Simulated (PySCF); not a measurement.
# [Yb(Cp)2]+: forces at shaken geometries

Aim: move all atoms of relaxed [Yb(Cp)2]+ at random and read energies and forces. The species was built from a template and needn't be a known compound.

Program: PySCF 2.14.0. Level of theory: BP86, Yb lcecp-1-SVP with ECP59, C def2-SVP, H def2-SVP; scalar-relativistic core potentials, no spin–orbit coupling. These are calculated values, not measurements.

2 further runs of the same task are left out: 2 for a known fault of the program.

### 1 Where the work starts

21 atoms, charge 1, spin multiplicity 1.

Bond lengths: Yb1–C2 2.563 Å, Yb1–C3 2.550 Å, Yb1–C4 2.549 Å, Yb1–C5 2.565 Å, Yb1–C6 2.569 Å, Yb1–C12 2.557 Å, Yb1–C13 2.552 Å, Yb1–C14 2.553 Å, Yb1–C15 2.567 Å, Yb1–C16 2.568 Å, C2–C3 1.430 Å, C2–C6 1.433 Å, C2–H7 1.100 Å, C3–C4 1.434 Å, C3–H8 1.099 Å, C4–C5 1.431 Å, C4–H9 1.099 Å, C5–C6 1.432 Å and more. Angles: C2–Yb1–C3 32.5°, C2–Yb1–C4 53.9°, C2–Yb1–C5 53.7°, C2–Yb1–C6 32.4°, C2–Yb1–C12 145.3°, C2–Yb1–C13 116.0°, C2–Yb1–C14 109.4°, C2–Yb1–C15 130.7°, C2–Yb1–C16 162.4°, C3–Yb1–C4 32.7°, C3–Yb1–C5 53.9°, C3–Yb1–C6 53.9°, C3–Yb1–C12 113.3°, C3–Yb1–C13 87.7°, C3–Yb1–C14 94.6°, C3–Yb1–C15 126.1°, C3–Yb1–C16 141.5°, C4–Yb1–C5 32.5° and more.

As a file:

| atom | x (Å) | y (Å) | z (Å) |
| --- | --- | --- | --- |
| Yb1 | 0.59993 | 0.09424 | -0.00010 |
| C2 | -0.16231 | 1.19237 | 2.18623 |
| C3 | -1.23901 | 0.35974 | 1.74628 |
| C4 | -0.80340 | -1.00449 | 1.82245 |
| C5 | 0.54075 | -1.01152 | 2.31405 |
| C6 | 0.94131 | 0.34622 | 2.53334 |
| H7 | -0.19324 | 2.28787 | 2.28565 |
| H8 | -2.24090 | 0.70203 | 1.45229 |
| H9 | -1.41521 | -1.89019 | 1.59987 |
| H10 | 1.14479 | -1.90599 | 2.52977 |
| H11 | 1.90151 | 0.67666 | 2.95724 |
| C12 | -0.13927 | -1.23952 | -2.05311 |
| C13 | -1.23376 | -0.38420 | -1.70895 |
| C14 | -0.82371 | 0.97083 | -1.92915 |
| C15 | 0.52244 | 0.95099 | -2.41868 |
| C16 | 0.94731 | -0.41419 | -2.49275 |
| H17 | -0.15045 | -2.33937 | -2.03525 |
| H18 | -2.22903 | -0.71155 | -1.37844 |
| H19 | -1.45298 | 1.86369 | -1.80224 |
| H20 | 1.10962 | 1.82787 | -2.73142 |
| H21 | 1.91530 | -0.76980 | -2.87711 |

Formal oxidation states: Yb +3. Ligands: Cp is cyclopentadienyl. Each metal's 13 4f electrons lie in its core potential, so multiplicities, spins and levels count the valence alone. An earlier session relaxed this geometry at BP86, Yb lcecp-1-SVP with ECP59, C def2-SVP, H def2-SVP (singlet, point group C1).

Its energy there is -426.100624 Eh.

### 2 Atoms moved at random, σ = 0.06 Å

Contents of run.py (the lines that set the calculation):

```python
mol = gto.M(atom='''
Yb     0.58539     0.04348     0.00266
C     -0.15241     1.17770     2.28455
C     -1.25924     0.34528     1.73740
C     -0.70764    -0.97838     1.82314
C      0.59004    -1.02675     2.23544
C      0.88613     0.32293     2.51407
H     -0.18238     2.29182     2.27835
H     -2.26218     0.69398     1.56497
H     -1.29245    -1.88317     1.58660
H      1.03341    -1.99590     2.39600
H      1.99625     0.74303     2.94693
C     -0.14634    -1.31705    -2.07692
C     -1.19586    -0.33382    -1.76904
C     -0.86585     1.00607    -1.91857
C      0.55348     0.99960    -2.33743
C      0.94155    -0.40412    -2.47473
H     -0.24362    -2.26831    -1.96824
H     -2.26060    -0.74329    -1.40704
H     -1.44205     1.90458    -1.81240
H      1.05271     1.75718    -2.70390
H      1.91133    -0.73315    -2.90182''',
    basis={'Yb': 'lcecp-1-SVP', 'C': 'def2-SVP', 'H': 'def2-SVP'},
    ecp={'Yb': 'lcecp-1-SVP'},
    charge=1, spin=0)
mf = dft.RKS(mol, xc='B88,P86')
mf.grids.atom_grid = (50, 194)  # f atoms: unpruned, at least (60, 302)
mf = mf.density_fit()  # fitting sets: Yb AutoAux, C def2-universal-JKFIT, H def2-universal-JKFIT
mf.conv_tol = 1e-08; mf.max_cycle = 55
mf.kernel(dm0)  # dm0: the density of the relaxed state
```

The run is started by

```bash
$ OMP_NUM_THREADS=4 python run.py
```

Standard output:

```text
init E= -426.011530439691
  HOMO = -0.386558871136536  LUMO = -0.270940857930032  gap/eV = 3.14613
cycle= 1 E= -426.002014941155  delta_E= 0.00952  |g|= 0.225  |ddm|= 1.05
  HOMO = -0.362906010358703  LUMO = -0.25379838962534  gap/eV = 2.96897
cycle= 2 E= -425.968283103722  delta_E= 0.0337  |g|= 0.421  |ddm|= 1.02
  HOMO = -0.377008025141826  LUMO = -0.25583960162183  gap/eV = 3.29716
cycle= 3 E= -426.017166587039  delta_E= -0.0489  |g|= 0.0534  |ddm|= 0.612
  HOMO = -0.377317565665396  LUMO = -0.257518113339965  gap/eV = 3.25991
cycle= 4 E= -426.01770725603  delta_E= -0.000541  |g|= 0.0328  |ddm|= 0.117
  HOMO = -0.37733346370179  LUMO = -0.256869700824618  gap/eV = 3.27799
cycle= 5 E= -426.018007895032  delta_E= -0.000301  |g|= 0.00424  |ddm|= 0.0564
  HOMO = -0.377286946129321  LUMO = -0.256768129985175  gap/eV = 3.27948
cycle= 6 E= -426.018010901536  delta_E= -3.01e-06  |g|= 0.00274  |ddm|= 0.0107
  HOMO = -0.377322786369723  LUMO = -0.25687456746175  gap/eV = 3.27756
cycle= 7 E= -426.018012805292  delta_E= -1.9e-06  |g|= 0.00052  |ddm|= 0.00453
  HOMO = -0.377337373366337  LUMO = -0.256880707182056  gap/eV = 3.27779
cycle= 8 E= -426.018012940119  delta_E= -1.35e-07  |g|= 0.000264  |ddm|= 0.00113
  HOMO = -0.377330746074017  LUMO = -0.256874860738259  gap/eV = 3.27777
cycle= 9 E= -426.018012957912  delta_E= -1.78e-08  |g|= 6.38e-05  |ddm|= 0.000423
  HOMO = -0.377329560053722  LUMO = -0.256874222295064  gap/eV = 3.27776
cycle= 10 E= -426.018012958926  delta_E= -1.01e-09  |g|= 2.54e-05  |ddm|= 0.000159
  HOMO = -0.377330833252285  LUMO = -0.256875009917679  gap/eV = 3.27777
Extra cycle  E= -426.018012958099  delta_E= 8.27e-10  |g|= 5.99e-05  |ddm|= 0.000125
converged SCF energy = -426.018012958099
```

Wall time 15 s (4 threads of Arm Neoverse V2, shared host).

It gives: E = -426.018013 Eh (+2.248 eV from the relaxed state), HOMO -10.27 eV, LUMO -6.99 eV, Mulliken charge on Yb1 +0.77 e, largest force component 10.736 eV/Å. 

| atom | Fx | Fy | Fz (eV/Å) |
| --- | --- | --- | --- |
| Yb1 | 0.109 | 0.555 | -0.202 |
| C2 | -3.028 | 0.836 | -2.006 |
| C3 | 2.542 | 0.336 | 1.322 |
| C4 | -4.435 | -1.174 | -1.369 |
| C5 | 0.479 | 0.074 | 0.667 |
| C6 | 6.800 | 1.411 | 2.512 |
| H7 | 0.215 | -0.469 | 0.407 |
| H8 | -0.763 | -0.011 | -0.345 |
| H9 | -0.090 | -0.004 | -0.008 |
| H10 | 1.049 | -0.314 | 0.338 |
| H11 | -2.869 | -1.203 | -1.115 |
| C12 | 0.773 | 10.736 | -0.567 |
| C13 | -3.626 | -3.522 | 1.344 |
| C14 | 3.028 | -0.237 | -0.683 |
| C15 | -4.094 | -5.966 | 1.670 |
| C16 | 0.030 | -0.448 | -0.081 |
| H17 | -0.388 | -6.923 | 0.403 |
| H18 | 1.992 | 1.038 | -0.725 |
| H19 | -0.775 | 0.582 | 0.201 |
| H20 | 3.161 | 4.585 | -1.956 |
| H21 | -0.110 | 0.118 | 0.191 |

### 3 Atoms moved at random, σ = 0.1 Å

Contents of run.py (the lines that set the calculation):

```python
mol = gto.M(atom='''
Yb     0.75478     0.26589     0.02517
C     -0.20751     1.25494     2.29787
C     -1.36793     0.38207     1.56029
C     -0.82406    -1.09900     1.74821
C      0.55994    -1.11660     2.43636
C      0.94113     0.35799     2.49397
H     -0.18578     2.24992     2.25286
H     -2.22952     0.72369     1.31230
H     -1.23286    -1.75107     1.61027
H      1.21282    -2.07928     2.60531
H      1.83938     0.59963     3.07381
C     -0.05135    -1.13169    -2.21768
C     -1.22631    -0.44466    -1.75087
C     -0.73532     0.96387    -1.82074
C      0.44033     0.83527    -2.39046
C      1.06112    -0.33200    -2.50957
H     -0.22133    -2.31585    -2.01530
H     -2.42658    -0.70966    -1.43797
H     -1.44918     1.81026    -1.93442
H      1.07952     1.86819    -2.53185
H      1.80842    -0.73021    -2.80755''',
    basis={'Yb': 'lcecp-1-SVP', 'C': 'def2-SVP', 'H': 'def2-SVP'},
    ecp={'Yb': 'lcecp-1-SVP'},
    charge=1, spin=0)
mf = dft.RKS(mol, xc='B88,P86')
mf.grids.atom_grid = (50, 194)  # f atoms: unpruned, at least (60, 302)
mf = mf.density_fit()  # fitting sets: Yb AutoAux, C def2-universal-JKFIT, H def2-universal-JKFIT
mf.conv_tol = 1e-08; mf.max_cycle = 55
mf.kernel(dm0)  # dm0: the density of the relaxed state
```

The run is started by

```bash
$ OMP_NUM_THREADS=4 python run.py
```

Standard output:

```text
init E= -425.544565338161
  HOMO = -0.449664550927442  LUMO = -0.337133234021261  gap/eV = 3.06213
cycle= 1 E= -425.67257291879  delta_E= -0.128  |g|= 0.485  |ddm|= 2.13
  HOMO = -0.305791712043398  LUMO = -0.239119195234091  gap/eV = 1.81425
cycle= 2 E= -425.489348798241  delta_E= 0.183  |g|= 0.94  |ddm|= 2.33
  HOMO = -0.362822698898568  LUMO = -0.251347449010532  gap/eV = 3.03340
cycle= 3 E= -425.73212264149  delta_E= -0.243  |g|= 0.174  |ddm|= 1.66
  HOMO = -0.36790615097735  LUMO = -0.261682689360634  gap/eV = 2.89049
cycle= 4 E= -425.739574359168  delta_E= -0.00745  |g|= 0.067  |ddm|= 0.35
  HOMO = -0.367711988215847  LUMO = -0.259415065147891  gap/eV = 2.94691
cycle= 5 E= -425.740606661893  delta_E= -0.00103  |g|= 0.0311  |ddm|= 0.121
  HOMO = -0.367111376964339  LUMO = -0.258889799317086  gap/eV = 2.94486
cycle= 6 E= -425.740863051901  delta_E= -0.000256  |g|= 0.0114  |ddm|= 0.0524
  HOMO = -0.367419231939306  LUMO = -0.259203604379598  gap/eV = 2.94470
cycle= 7 E= -425.740896115842  delta_E= -3.31e-05  |g|= 0.00449  |ddm|= 0.0172
  HOMO = -0.367452812094291  LUMO = -0.259277695060603  gap/eV = 2.94359
cycle= 8 E= -425.74090202428  delta_E= -5.91e-06  |g|= 0.000794  |ddm|= 0.00599
  HOMO = -0.367466009886051  LUMO = -0.259295374838939  gap/eV = 2.94347
cycle= 9 E= -425.740902223168  delta_E= -1.99e-07  |g|= 0.000419  |ddm|= 0.00157
  HOMO = -0.367461685466636  LUMO = -0.259286275571403  gap/eV = 2.94360
cycle= 10 E= -425.740902272822  delta_E= -4.97e-08  |g|= 0.000113  |ddm|= 0.000736
  HOMO = -0.367457780660081  LUMO = -0.259284193566164  gap/eV = 2.94355
cycle= 11 E= -425.740902276347  delta_E= -3.52e-09  |g|= 3.51e-05  |ddm|= 0.000204
  HOMO = -0.367461216951651  LUMO = -0.259286124047064  gap/eV = 2.94359
Extra cycle  E= -425.740902275183  delta_E= 1.16e-09  |g|= 7.28e-05  |ddm|= 0.000134
converged SCF energy = -425.740902275183
```

It took 16 s on 4 threads of Arm Neoverse V2, shared host.

Read off: E = -425.740902 Eh (+9.789 eV from the relaxed state), HOMO -10.00 eV, LUMO -7.06 eV, Mulliken charge on Yb1 +0.82 e, largest force component 27.225 eV/Å. 

| atom | Fx | Fy | Fz (eV/Å) |
| --- | --- | --- | --- |
| Yb1 | -1.571 | -1.133 | -0.103 |
| C2 | -1.443 | -8.343 | -2.998 |
| C3 | 12.007 | -3.978 | 5.096 |
| C4 | 16.832 | 27.225 | 6.319 |
| C5 | -2.434 | 2.007 | -2.890 |
| C6 | -1.401 | -1.553 | 1.615 |
| H7 | 0.088 | 4.913 | 0.190 |
| H8 | -6.544 | 2.274 | -1.993 |
| H9 | -15.439 | -24.332 | -5.502 |
| H10 | -1.102 | 1.817 | -0.179 |
| H11 | 0.271 | 0.503 | -0.056 |
| C12 | -3.912 | -6.626 | 3.131 |
| C13 | -1.201 | 1.472 | 0.691 |
| C14 | -6.658 | -1.033 | 1.023 |
| C15 | 7.269 | 9.758 | -2.149 |
| C16 | -9.946 | 1.054 | 3.892 |
| H17 | 1.255 | 2.140 | -1.111 |
| H18 | 3.697 | 0.161 | -0.926 |
| H19 | 0.606 | 0.033 | 0.500 |
| H20 | -1.199 | -1.882 | -0.149 |
| H21 | 10.824 | -4.476 | -4.402 |

### 4 Atoms moved at random, σ = 0.03 Å

Contents of run.py (the lines that set the calculation):

```python
mol = gto.M(atom='''
Yb     0.59997     0.14305     0.00633
C     -0.18196     1.23771     2.16628
C     -1.21485     0.30553     1.75678
C     -0.83314    -1.02089     1.82493
C      0.51635    -1.02016     2.34311
C      0.91641     0.34112     2.50312
H     -0.16495     2.25839     2.31508
H     -2.23966     0.68133     1.42215
H     -1.37718    -1.90525     1.60781
H      1.17112    -1.88339     2.49980
H      1.92531     0.65512     2.94104
C     -0.14909    -1.19800    -2.04090
C     -1.24292    -0.34604    -1.71068
C     -0.82902     0.98421    -1.93983
C      0.48306     0.92108    -2.39542
C      0.93643    -0.40113    -2.51757
H     -0.17237    -2.30667    -2.05856
H     -2.20303    -0.73659    -1.40996
H     -1.45820     1.80968    -1.77076
H      1.07726     1.82662    -2.70046
H      1.98014    -0.74400    -2.84227''',
    basis={'Yb': 'lcecp-1-SVP', 'C': 'def2-SVP', 'H': 'def2-SVP'},
    ecp={'Yb': 'lcecp-1-SVP'},
    charge=1, spin=0)
mf = dft.RKS(mol, xc='B88,P86')
mf.grids.atom_grid = (50, 194)  # f atoms: unpruned, at least (60, 302)
mf = mf.density_fit()  # fitting sets: Yb AutoAux, C def2-universal-JKFIT, H def2-universal-JKFIT
mf.conv_tol = 1e-08; mf.max_cycle = 55
mf.kernel(dm0)  # dm0: the density of the relaxed state
```

The run is started by

```bash
$ OMP_NUM_THREADS=4 python run.py
```

Standard output:

```text
init E= -426.101531348186
  HOMO = -0.374921709212741  LUMO = -0.258955713663987  gap/eV = 3.15560
cycle= 1 E= -426.070970035608  delta_E= 0.0306  |g|= 0.142  |ddm|= 0.66
  HOMO = -0.374022717869971  LUMO = -0.256914808124872  gap/eV = 3.18667
cycle= 2 E= -426.050474377838  delta_E= 0.0205  |g|= 0.308  |ddm|= 0.705
  HOMO = -0.37525122219688  LUMO = -0.258137067014525  gap/eV = 3.18684
cycle= 3 E= -426.076742512927  delta_E= -0.0263  |g|= 0.0354  |ddm|= 0.491
  HOMO = -0.375256624286518  LUMO = -0.25785200449323  gap/eV = 3.19474
cycle= 4 E= -426.07702355288  delta_E= -0.000281  |g|= 0.016  |ddm|= 0.0727
  HOMO = -0.37519758217806  LUMO = -0.257699412045469  gap/eV = 3.19729
cycle= 5 E= -426.077092818658  delta_E= -6.93e-05  |g|= 0.00194  |ddm|= 0.0263
  HOMO = -0.37526857122834  LUMO = -0.257824828272925  gap/eV = 3.19581
cycle= 6 E= -426.077093720568  delta_E= -9.02e-07  |g|= 0.00115  |ddm|= 0.00474
  HOMO = -0.375260001935998  LUMO = -0.257797105382865  gap/eV = 3.19633
cycle= 7 E= -426.077093984135  delta_E= -2.64e-07  |g|= 0.000281  |ddm|= 0.00171
  HOMO = -0.375246724255211  LUMO = -0.257787346301765  gap/eV = 3.19623
cycle= 8 E= -426.077094002265  delta_E= -1.81e-08  |g|= 0.000118  |ddm|= 0.000488
  HOMO = -0.375248189307125  LUMO = -0.257787750463315  gap/eV = 3.19626
cycle= 9 E= -426.077094005823  delta_E= -3.56e-09  |g|= 3.35e-05  |ddm|= 0.00025
  HOMO = -0.375250574803981  LUMO = -0.257789759966862  gap/eV = 3.19627
Extra cycle  E= -426.077094004402  delta_E= 1.42e-09  |g|= 7.79e-05  |ddm|= 0.000209
converged SCF energy = -426.077094004402
```

Run time: 14 s. Hardware: 4 threads of Arm Neoverse V2, shared host.

It gives: E = -426.077094 Eh (+0.640 eV from the relaxed state), HOMO -10.21 eV, LUMO -7.01 eV, Mulliken charge on Yb1 +0.78 e, largest force component 4.971 eV/Å. 

| atom | Fx | Fy | Fz (eV/Å) |
| --- | --- | --- | --- |
| Yb1 | -0.157 | -0.299 | -0.170 |
| C2 | 0.700 | -4.971 | -0.228 |
| C3 | -2.747 | 3.405 | -0.749 |
| C4 | 2.289 | -0.228 | 0.752 |
| C5 | -0.011 | 0.440 | -0.671 |
| C6 | 1.245 | 0.823 | 0.979 |
| H7 | -0.327 | 2.755 | 0.206 |
| H8 | 0.969 | -0.543 | 0.377 |
| H9 | -0.985 | -1.008 | -0.347 |
| H10 | 0.003 | -0.225 | 0.170 |
| H11 | -1.087 | -0.269 | -0.470 |
| C12 | 0.185 | -1.302 | -0.273 |
| C13 | 0.386 | -0.913 | -0.010 |
| C14 | -0.528 | -1.202 | 0.512 |
| C15 | 2.221 | 2.719 | -1.223 |
| C16 | 1.127 | -0.988 | 0.280 |
| H17 | -0.053 | 0.263 | 0.120 |
| H18 | -0.714 | 0.034 | 0.253 |
| H19 | -0.870 | 1.692 | 0.085 |
| H20 | -0.322 | -0.546 | 0.169 |
| H21 | -1.322 | 0.364 | 0.235 |

### 5 Results

| σ (Å) | energy rise (eV) | harmonic estimate −½ F·u (eV) | largest force component (eV/Å) |
| --- | --- | --- | --- |
| 0.06 | 2.248 | 2.245 | 10.74 |
| 0.1 | 9.789 | 11.070 | 27.23 |
| 0.03 | 0.640 | 0.646 | 4.97 |

Every displacement raises the energy. For a harmonic well the rise equals −½ F·u; the two differ by at most 13 % here (a move with σ = 0.1 Å), from anharmonicity, the grid and the small forces left at the relaxed point. These are double-zeta-type bases without diffuse functions. Spin–orbit coupling is left out.
